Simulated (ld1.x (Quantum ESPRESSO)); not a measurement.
# Chlorine: generating and testing a TM potential

Aim: build the potential from the settings below, then test how well it stands in for the atom: other configurations, scattering, ghost states and the plane-wave cutoff that it needs.

The numbers are computed with ld1.x (Quantum ESPRESSO) 7.5 (PBEsol, scalar-relativistic, spin-unpolarised reference atom).

## Step 1: The design

The settings as typed:

```
element                 : chlorine (Cl, Z = 17)
type                    : norm-conserving Troullier–Martins (Kleinman–Bylander form)
frozen core             : [Ne]
valence charge          : 7
reference configuration : 3s1.5 3p5.5
partial waves           : 3s (bound): rc 0.95 bohr; 3p (bound): rc 1.30 bohr; 3d channel at 0.35 Ry: rc 1.15 bohr
local potential         : all-electron potential smoothed inside 1.25 bohr (lloc = -1)
core correction         : not asked for
```

The nodes and maxima of the atom's own shells, from an earlier all-electron run, set the scale for the radii.

All-electron outer shells of the reference configuration (PBEsol, scalar-relativistic, ld1.x):

| shell | level (eV) | outermost node (bohr) | outermost maximum (bohr) |
| --- | --- | --- | --- |
| 2s | -252.88 | 0.12 | 0.36 |
| 2p | -192.10 | – | 0.30 |
| 3s | -20.95 | 0.56 | 1.27 |
| 3p | -8.84 | 0.53 | 1.43 |

## Step 2: Generating the potential

The input, Cl.in:

```
 &input
   title='Cl', zed=17., rel=1, dft='PBESOL', iswitch=3,
   config='[Ne] 3s1.5 3p5.5 3d-2',
   nld=3, rlderiv=1.40, eminld=-4.0, emaxld=5.0, deld=0.02
 /
 &inputp
   pseudotype=2, tm=.true., lloc=-1, rcloc=1.25,
   nlcc=.false.,
   file_pseudopw='Cl.UPF', file_wfcaegen='ae.wfc', file_wfcncgen='nc.wfc', file_beta='beta', file_chi='chi'
 /
3
3S  1  0   1.50   0.00  0.95  0.95  0.0
3P  2  1   5.50   0.00  1.30  1.30  0.0
3D  3  2  -2.00   0.35  1.15  1.15  0.0
 &test
   configts(1)='3s1.5 3p5.5'
 /
```

Run with:

```bash
$ ld1.x < Cl.in > Cl.out
```

The output, Cl.out (without the banner and most projector matrices):

```text
     Program LD1 v.7.5
     --------------------------- All-electron run ----------------------------

     Cl
     scalar relativistic calculation

     atomic number is 17.00
     dft =PBESOL   lsd =0 sic =0 latt =0  beta=0.20 tr2=1.0E-14
     Exchange-correlation= PBESOL
                           (   1   4  10   8   0   0   0)
     mesh =1157 r(mesh) = 101.16842 a.u. xmin = -7.00 dx = 0.01250
     1 Ry =  13.60569312 eV, c = 137.03599908

     n l     nl                  e(Ry)          e(Ha)          e(eV)
     1 0     1S 1( 2.00)      -201.9385      -100.9692     -2747.5131
     2 0     2S 1( 2.00)       -18.5862        -9.2931      -252.8775
     2 1     2P 1( 6.00)       -14.1189        -7.0594      -192.0970
     3 0     3S 1( 1.50)        -1.5399        -0.7700       -20.9518
     3 1     3P 1( 5.50)        -0.6495        -0.3248        -8.8374

     final scf error:  1.9E-15 reached in  22 iterations

     Etot =    -921.038340 Ry,    -460.519170 Ha,  -12531.365013 eV

     Ekin =     925.010021 Ry,     462.505010 Ha,   12585.402478 eV
     Encl =   -2197.489794 Ry,   -1098.744897 Ha,  -29898.371784 eV
     Eh   =     406.107339 Ry,     203.053670 Ha,    5525.371831 eV
     Exc  =     -54.665906 Ry,     -27.332953 Ha,    -743.767537 eV

     normalization and overlap integrals

     s(1S/1S) =  1.000000  <r> =   0.0911  <r2> =    0.0112  r(max) =   0.0596
     s(2S/2S) =  1.000000  <r> =   0.4448  <r2> =    0.2351  r(max) =   0.3603
     s(2P/2P) =  1.000000  <r> =   0.4072  <r2> =    0.2067  r(max) =   0.3025
     s(3S/3S) =  1.000000  <r> =   1.5319  <r2> =    2.7320  r(max) =   1.2735
     s(3P/3P) =  1.000000  <r> =   1.8301  <r2> =    4.0346  r(max) =   1.4252

     ------------------------ End of All-electron run ------------------------

     --------------------- Generating NC pseudopotential ---------------------

      Generating local potential from pseudized AE potential:
      Matching radius rcloc =   1.2500

      Local pseudo, rcloc= 1.242 Estimated cut-off energy=    15.83 Ry

      Wfc   3S  rcut= 0.943  Using Troullier-Martins method

      Wfc   3P  rcut= 1.306  Using Troullier-Martins method

      Wfc   3D  rcut= 1.152  Using Troullier-Martins method

     ------------------- End of pseudopotential generation -------------------

     [... the all-electron block is printed once more ...]


     Computing logarithmic derivative in   1.39872
     Computing logarithmic derivative in   1.39872
     Computing the partial wave expansion
     R is outside the sphere for l=    0 j= 0.00
     R is outside the sphere for l=    1 j= 0.00
     R is outside the sphere for l=    2 j= 0.00

     ---------------------- Testing the pseudopotential ----------------------

     Cl
     scalar relativistic calculation

     atomic number is 17.00   valence charge is  7.00
     dft =PBESOL   lsd =0 sic =0 latt =0  beta=0.20 tr2=1.0E-14
     mesh =1157 r(mesh) = 101.16842 xmin = -7.00 dx = 0.01250

     n l     nl             e AE (Ry)        e PS (Ry)    De AE-PS (Ry)
     1 0     3S   1( 1.50)       -1.53993       -1.53991       -0.00002
     2 1     3P   1( 5.50)       -0.64953       -0.64953        0.00000

     eps = 7.9E-15  iter = 45

     Etot =    -921.038340 Ry,    -460.519170 Ha,  -12531.365013 eV
     Etotps =   -29.357506 Ry,     -14.678753 Ha,    -399.429221 eV

     Ekin =      11.455247 Ry,       5.727624 Ha,     155.856582 eV
     Encl =     -65.410252 Ry,     -32.705126 Ha,    -889.951822 eV
     Ehrt =      25.128928 Ry,      12.564464 Ha,     341.896483 eV
     Ecxc =      -5.464915 Ry,      -2.732457 Ha,     -74.353950 eV
     Epseu=       4.933485 Ry,       2.466743 Ha,      67.123487 eV

     ---------------------- End of pseudopotential test ----------------------
```

Run time: 1.3 s. Hardware: 1 thread of Neoverse-V1, shared host. This counts the later configuration tests of the new file too.

All-electron and pseudo partial waves u(r) = r·R(r), from the program's wave files:

```csv
r (bohr),3p AE,3p PS
0.065,-0.1098,0.0043
0.130,-0.2594,0.0170
0.195,-0.3466,0.0378
0.260,-0.3612,0.0664
0.325,-0.3178,0.1021
0.390,-0.2357,0.1440
0.455,-0.1312,0.1913
0.520,-0.0167,0.2430
0.585,0.0990,0.2979
0.650,0.2102,0.3549
0.715,0.3130,0.4127
0.780,0.4057,0.4702
0.845,0.4873,0.5259
0.910,0.5577,0.5785
0.975,0.6170,0.6267
1.040,0.6656,0.6693
1.105,0.7041,0.7052
1.170,0.7336,0.7338
1.235,0.7549,0.7549
1.300,0.7689,0.7689
1.365,0.7765,0.7765
1.430,0.7786,0.7786
1.495,0.7760,0.7760
1.560,0.7693,0.7693
1.625,0.7593,0.7593
1.690,0.7466,0.7466
```

## Step 3: Configuration tests

The input, Cl.test.in:

```
 &input
   title='Cl', zed=17., rel=1, dft='PBESOL', iswitch=2,
   config='[Ne] 3s1.5 3p5.5 3d-2'
 /
 &test
   file_pseudo='Cl.UPF', nconf=8,
   configts(1)='3s1.5 3p5.5',
   configts(2)='3s2 3p5',
   configts(3)='3s2 3p4',
   configts(4)='3s2 3p3',
   configts(5)='3s2 3p1',
   configts(6)='3s2 3p4.5',
   configts(7)='3s1 3p6',
   configts(8)='3s2 3p2'
 /
```

Run with:

```bash
$ ld1.x < Cl.test.in > Cl.test.out
```

Cl.test.out, the pseudopotential blocks:

```text
     ---------------------- Testing the pseudopotential ----------------------

     Cl
     scalar relativistic calculation

     atomic number is 17.00   valence charge is  7.00
     dft =PBESOL   lsd =0 sic =0 latt =0  beta=0.20 tr2=1.0E-14
     mesh =1157 r(mesh) = 101.16842 xmin = -7.00 dx = 0.01250

     n l     nl             e AE (Ry)        e PS (Ry)    De AE-PS (Ry)
     1 0     3S   1( 1.50)       -1.53993       -1.53991       -0.00002
     2 1     3P   1( 5.50)       -0.64953       -0.64953       -0.00000

     eps = 9.5E-15  iter = 18

     Etot =    -921.038340 Ry,    -460.519170 Ha,  -12531.365011 eV
     Etotps =   -29.357506 Ry,     -14.678753 Ha,    -399.429218 eV

     Ekin =      11.455248 Ry,       5.727624 Ha,     155.856585 eV
     Encl =     -65.410252 Ry,     -32.705126 Ha,    -889.951823 eV
     Ehrt =      25.128928 Ry,      12.564464 Ha,     341.896483 eV
     Ecxc =      -5.464915 Ry,      -2.732457 Ha,     -74.353950 eV
     Epseu=       4.933485 Ry,       2.466743 Ha,      67.123487 eV

     ---------------------- End of pseudopotential test ----------------------

     ---------------------- Testing the pseudopotential ----------------------

     Cl
     scalar relativistic calculation

     atomic number is 17.00   valence charge is  7.00
     dft =PBESOL   lsd =0 sic =0 latt =0  beta=0.20 tr2=1.0E-14
     mesh =1157 r(mesh) = 101.16842 xmin = -7.00 dx = 0.01250

     n l     nl             e AE (Ry)        e PS (Ry)    De AE-PS (Ry)
     1 0     3S   1( 2.00)       -1.51541       -1.51611        0.00070
     2 1     3P   1( 5.00)       -0.62925       -0.62923       -0.00002

     eps = 5.1E-15  iter = 32

     Etot =    -921.482478 Ry,    -460.741239 Ha,  -12537.407812 eV
     Etotps =   -29.801834 Ry,     -14.900917 Ha,    -405.474609 eV
     dEtot_ae =      -0.444138 Ry
     dEtot_ps =      -0.444328 Ry,   Delta E=       0.000190 Ry

     Ekin =      11.027361 Ry,       5.513681 Ha,     150.034895 eV
     Encl =     -65.810014 Ry,     -32.905007 Ha,    -895.390849 eV
     Ehrt =      25.286956 Ry,      12.643478 Ha,     344.046570 eV
     Ecxc =      -5.497826 Ry,      -2.748913 Ha,     -74.801732 eV
     Epseu=       5.191688 Ry,       2.595844 Ha,      70.636507 eV

     ---------------------- End of pseudopotential test ----------------------

     ---------------------- Testing the pseudopotential ----------------------

     Cl
     scalar relativistic calculation

     atomic number is 17.00   valence charge is  7.00
     dft =PBESOL   lsd =0 sic =0 latt =0  beta=0.20 tr2=1.0E-14
     mesh =1157 r(mesh) = 101.16842 xmin = -7.00 dx = 0.01250

     n l     nl             e AE (Ry)        e PS (Ry)    De AE-PS (Ry)
     1 0     3S   1( 2.00)       -2.35258       -2.35215       -0.00043
     2 1     3P   1( 4.00)       -1.42444       -1.42305       -0.00139

     eps = 9.3E-15  iter = 33

     Etot =    -920.465589 Ry,    -460.232794 Ha,  -12523.572332 eV
     Etotps =   -28.785422 Ry,     -14.392711 Ha,    -391.645624 eV
     dEtot_ae =       0.572751 Ry
     dEtot_ps =       0.572084 Ry,   Delta E=       0.000668 Ry

     Ekin =      10.334358 Ry,       5.167179 Ha,     140.606108 eV
     Encl =     -59.345225 Ry,     -29.672613 Ha,    -807.432922 eV
     Ehrt =      19.835847 Ry,       9.917923 Ha,     269.880442 eV
     Ecxc =      -4.798804 Ry,      -2.399402 Ha,     -65.291058 eV
     Epseu=       5.188402 Ry,       2.594201 Ha,      70.591807 eV

     ---------------------- End of pseudopotential test ----------------------

     ---------------------- Testing the pseudopotential ----------------------

     Cl
     scalar relativistic calculation

     atomic number is 17.00   valence charge is  7.00
     dft =PBESOL   lsd =0 sic =0 latt =0  beta=0.20 tr2=1.0E-14
     mesh =1157 r(mesh) = 101.16842 xmin = -7.00 dx = 0.01250

     n l     nl             e AE (Ry)        e PS (Ry)    De AE-PS (Ry)
     1 0     3S   1( 2.00)       -3.29449       -3.29135       -0.00314
     2 1     3P   1( 3.00)       -2.32496       -2.31993       -0.00503  !

     eps = 8.8E-15  iter = 22

     Etot =    -918.598883 Ry,    -459.299442 Ha,  -12498.174506 eV
     Etotps =   -26.921535 Ry,     -13.460768 Ha,    -366.286150 eV
     dEtot_ae =       2.439457 Ry
     dEtot_ps =       2.435971 Ry,   Delta E=       0.003487 Ry

     Ekin =       9.219674 Ry,       4.609837 Ha,     125.440060 eV
     Encl =     -51.817611 Ry,     -25.908805 Ha,    -705.014510 eV
     Ehrt =      14.581355 Ry,       7.290678 Ha,     198.389442 eV
     Ecxc =      -4.004862 Ry,      -2.002431 Ha,     -54.488918 eV
     Epseu=       5.099908 Ry,       2.549954 Ha,      69.387777 eV

     ---------------------- End of pseudopotential test ----------------------

     ---------------------- Testing the pseudopotential ----------------------

     Cl
     scalar relativistic calculation

     atomic number is 17.00   valence charge is  7.00
     dft =PBESOL   lsd =0 sic =0 latt =0  beta=0.20 tr2=1.0E-14
     mesh =1157 r(mesh) = 101.16842 xmin = -7.00 dx = 0.01250

     n l     nl             e AE (Ry)        e PS (Ry)    De AE-PS (Ry)
     1 0     3S   1( 2.00)       -5.41617       -5.40015       -0.01602  !
     2 1     3P   1( 1.00)       -4.37186       -4.34559       -0.02627  !

     eps = 4.2E-15  iter = 25

     Etot =    -911.951001 Ry,    -455.975501 Ha,  -12407.725466 eV
     Etotps =   -20.300238 Ry,     -10.150119 Ha,    -276.198804 eV
     dEtot_ae =       9.087339 Ry
     dEtot_ps =       9.057268 Ry,   Delta E=       0.030071 Ry

     Ekin =       5.728928 Ry,       2.864464 Ha,      77.946033 eV
     Encl =     -34.140829 Ry,     -17.070415 Ha,    -464.509644 eV
     Ehrt =       5.831881 Ry,       2.915940 Ha,      79.346781 eV
     Ecxc =      -2.288716 Ry,      -1.144358 Ha,     -31.139570 eV
     Epseu=       4.568499 Ry,       2.284250 Ha,      62.157597 eV

     ---------------------- End of pseudopotential test ----------------------

     ---------------------- Testing the pseudopotential ----------------------

     Cl
     scalar relativistic calculation

     atomic number is 17.00   valence charge is  7.00
     dft =PBESOL   lsd =0 sic =0 latt =0  beta=0.20 tr2=1.0E-14
     mesh =1157 r(mesh) = 101.16842 xmin = -7.00 dx = 0.01250

     n l     nl             e AE (Ry)        e PS (Ry)    De AE-PS (Ry)
     1 0     3S   1( 2.00)       -1.91910       -1.91939        0.00029
     2 1     3P   1( 4.50)       -1.01205       -1.01155       -0.00049

     eps = 4.0E-15  iter = 25

     Etot =    -921.073510 Ry,    -460.536755 Ha,  -12531.843527 eV
     Etotps =   -29.392947 Ry,     -14.696474 Ha,    -399.911420 eV
     dEtot_ae =      -0.035170 Ry
     dEtot_ps =      -0.035441 Ry,   Delta E=       0.000271 Ry

     Ekin =      10.733542 Ry,       5.366771 Ha,     146.037279 eV
     Encl =     -62.723853 Ry,     -31.361927 Ha,    -853.401497 eV
     Ehrt =      22.561847 Ry,      11.280924 Ha,     306.969568 eV
     Ecxc =      -5.163227 Ry,      -2.581614 Ha,     -70.249286 eV
     Epseu=       5.198744 Ry,       2.599372 Ha,      70.732517 eV

     ---------------------- End of pseudopotential test ----------------------

     ---------------------- Testing the pseudopotential ----------------------

     Cl
     scalar relativistic calculation

     atomic number is 17.00   valence charge is  7.00
     dft =PBESOL   lsd =0 sic =0 latt =0  beta=0.20 tr2=1.0E-14
     mesh =1157 r(mesh) = 101.16842 xmin = -7.00 dx = 0.01250

     n l     nl             e AE (Ry)        e PS (Ry)    De AE-PS (Ry)
     1 0     3S   1( 1.00)       -1.56365       -1.56251       -0.00114
     2 1     3P   1( 6.00)       -0.66919       -0.66921        0.00002

     eps = 8.1E-15  iter = 20

     Etot =    -920.592127 Ry,    -460.296064 Ha,  -12525.293977 eV
     Etotps =   -28.911549 Ry,     -14.455775 Ha,    -393.361668 eV
     dEtot_ae =       0.446213 Ry
     dEtot_ps =       0.445957 Ry,   Delta E=       0.000256 Ry

     Ekin =      11.892173 Ry,       5.946086 Ha,     161.801255 eV
     Encl =     -65.016211 Ry,     -32.508105 Ha,    -884.590612 eV
     Ehrt =      24.978345 Ry,      12.489172 Ha,     339.847691 eV
     Ecxc =      -5.434531 Ry,      -2.717265 Ha,     -73.940559 eV
     Epseu=       4.668675 Ry,       2.334337 Ha,      63.520557 eV

     ---------------------- End of pseudopotential test ----------------------

     ---------------------- Testing the pseudopotential ----------------------

     Cl
     scalar relativistic calculation

     atomic number is 17.00   valence charge is  7.00
     dft =PBESOL   lsd =0 sic =0 latt =0  beta=0.20 tr2=1.0E-14
     mesh =1157 r(mesh) = 101.16842 xmin = -7.00 dx = 0.01250

     n l     nl             e AE (Ry)        e PS (Ry)    De AE-PS (Ry)
     1 0     3S   1( 2.00)       -4.32060       -4.31253       -0.00806  !
     2 1     3P   1( 2.00)       -3.31202       -3.29954       -0.01248  !

     eps = 9.5E-15  iter = 44

     Etot =    -915.787193 Ry,    -457.893597 Ha,  -12459.919519 eV
     Etotps =   -24.118001 Ry,     -12.059001 Ha,    -328.142124 eV
     dEtot_ae =       5.251147 Ry
     dEtot_ps =       5.239505 Ry,   Delta E=       0.011642 Ry

     Ekin =       7.683294 Ry,       3.841647 Ha,     104.536534 eV
     Encl =     -43.380925 Ry,     -21.690463 Ha,    -590.227560 eV
     Ehrt =       9.836038 Ry,       4.918019 Ha,     133.826118 eV
     Ecxc =      -3.156211 Ry,      -1.578106 Ha,     -42.942441 eV
     Epseu=       4.899804 Ry,       2.449902 Ha,      66.665224 eV

     ---------------------- End of pseudopotential test ----------------------
```

Excitation and ionisation energies from 3s1.5 3p5.5, with the error of the potential.

```tsv
valence configuration	charge	ΔE all-electron (eV)	error AE − PS (meV)
3s2 3p5	0	-6.043	+2.6
3s2 3p4	+1	7.793	+9.1
3s2 3p3	+2	33.191	+47
3s2 3p1	+4	123.640	+409
3s2 3p4.5	+0.5	-0.479	+3.7
3s1 3p6	0	6.071	+3.5
3s2 3p2	+3	71.445	+158
```

## Step 4: Logarithmic derivatives

Taken from the files of the generation run. The phase is arctan(r·u′/u) with u = r·R, unwrapped, with energies in Ry. A pole is an energy at which the radial function vanishes at the test radius. The pseudo phase is shifted by a multiple of π to meet the all-electron one at the reference energy. Levels narrower than the energy grid can be missing from the poles. The last column is the largest difference on the grid between −1 and +1 Ry.

```tsv
channel	radius (bohr)	reference (Ry)	poles AE	poles PS	window around the reference with phases within 0.05 rad (Ry)	largest difference near zero (rad)
s	1.40	-1.54	4.95	2.71	below 1.5	0.033
p	1.40	-0.65	none	none	the whole range	0.009
d	1.40	0.35	none	none	the whole range	0.000
```

Phases (rad) along the scan:

```csv
E (Ry),s AE,s PS,d AE,d PS
-4.00,0.903,0.891,1.220,1.220
-3.52,0.791,0.779,1.198,1.199
-3.04,0.633,0.622,1.173,1.174
-2.56,0.406,0.399,1.143,1.143
-2.08,0.097,0.094,1.106,1.106
-1.60,-0.265,-0.265,1.059,1.059
-1.12,-0.601,-0.603,0.998,0.998
-0.64,-0.857,-0.866,0.915,0.915
-0.16,-1.038,-1.054,0.797,0.797
0.32,-1.165,-1.190,0.625,0.625
0.80,-1.258,-1.291,0.364,0.364
1.28,-1.327,-1.372,-0.006,-0.006
1.76,-1.381,-1.440,-0.427,-0.425
2.24,-1.424,-1.504,-0.778,-0.776
2.72,-1.460,-1.572,-1.021,-1.018
3.20,-1.490,-1.657,-1.183,-1.180
3.68,-1.516,-1.802,-1.295,-1.292
4.16,-1.538,-2.208,-1.376,-1.372
4.64,-1.559,-3.625,-1.437,-1.433
```

## Step 5: Cutoff and ghost test in a Bessel basis

A separate test, outside the generator: the pseudo-atom's Hamiltonian at the reference potential is diagonalised in spherical Bessel functions j_l(qr) that vanish at 20 bohr, with q² up to the cutoff.

All-electron valence levels (Ry): 3s -1.5399, 3p -0.6495. The lowest levels of each channel (Ry) by cutoff; the last column sums, over occupied levels, occupation times the distance from the level at 400 Ry. A positive value at high cutoff is not a bound level.

```csv
cutoff (Ry),s #1,p #1,d #1,f #1,Σ f·Δε (mRy)
8,-1.2301,-0.5889,0.0754,0.1193,799.1
21,-1.4056,-0.6480,0.0752,0.1193,210.7
50,-1.4615,-0.6495,0.0751,0.1193,118.5
90,-1.5339,-0.6497,0.0751,0.1193,9.2
180,-1.5389,-0.6497,0.0751,0.1193,1.6
260,-1.5396,-0.6497,0.0751,0.1193,0.6
350,-1.5398,-0.6497,0.0751,0.1193,0.3
400,-1.5400,-0.6497,0.0751,0.1193,0.0
```

The sum stays within 10 mRy from 90 Ry and within 1 mRy from 260 Ry. The sum leaves out empty levels, which can need more. Ghost test: no level below the all-electron spectrum of its channel (s, p, d, f tested).

## Step 6: Outcome

| quantity | value |
| --- | --- |
| cutoffs for 10 and 1 mRy, occupied levels | 90 Ry and 260 Ry |
| bound ghosts | none found |
| largest test error (AE − PS) | +409 meV, for 3s2 3p1 |
| largest phase difference near zero energy, channels read | 0.033 rad |

What this shows: By total energies transferability is poor: the largest error is 409 meV on 123.6 eV, for 3s2 3p1. That test lies far up in energy; among those under 40 eV, nearer to bonding, the largest error is 47 meV. It counts as hard, with 90 Ry needed at the looser tolerance. The tighter tolerance needs 260 Ry, and converged work needs a cutoff nearer that. The slowest occupied level is 3s: taken alone it needs 230 Ry to come within 1 mRy, against 30 Ry for 3p. The Bessel-basis test finds no level below the valence levels. Of the channels read, s scatters worst near zero energy, by up to 0.03 rad.
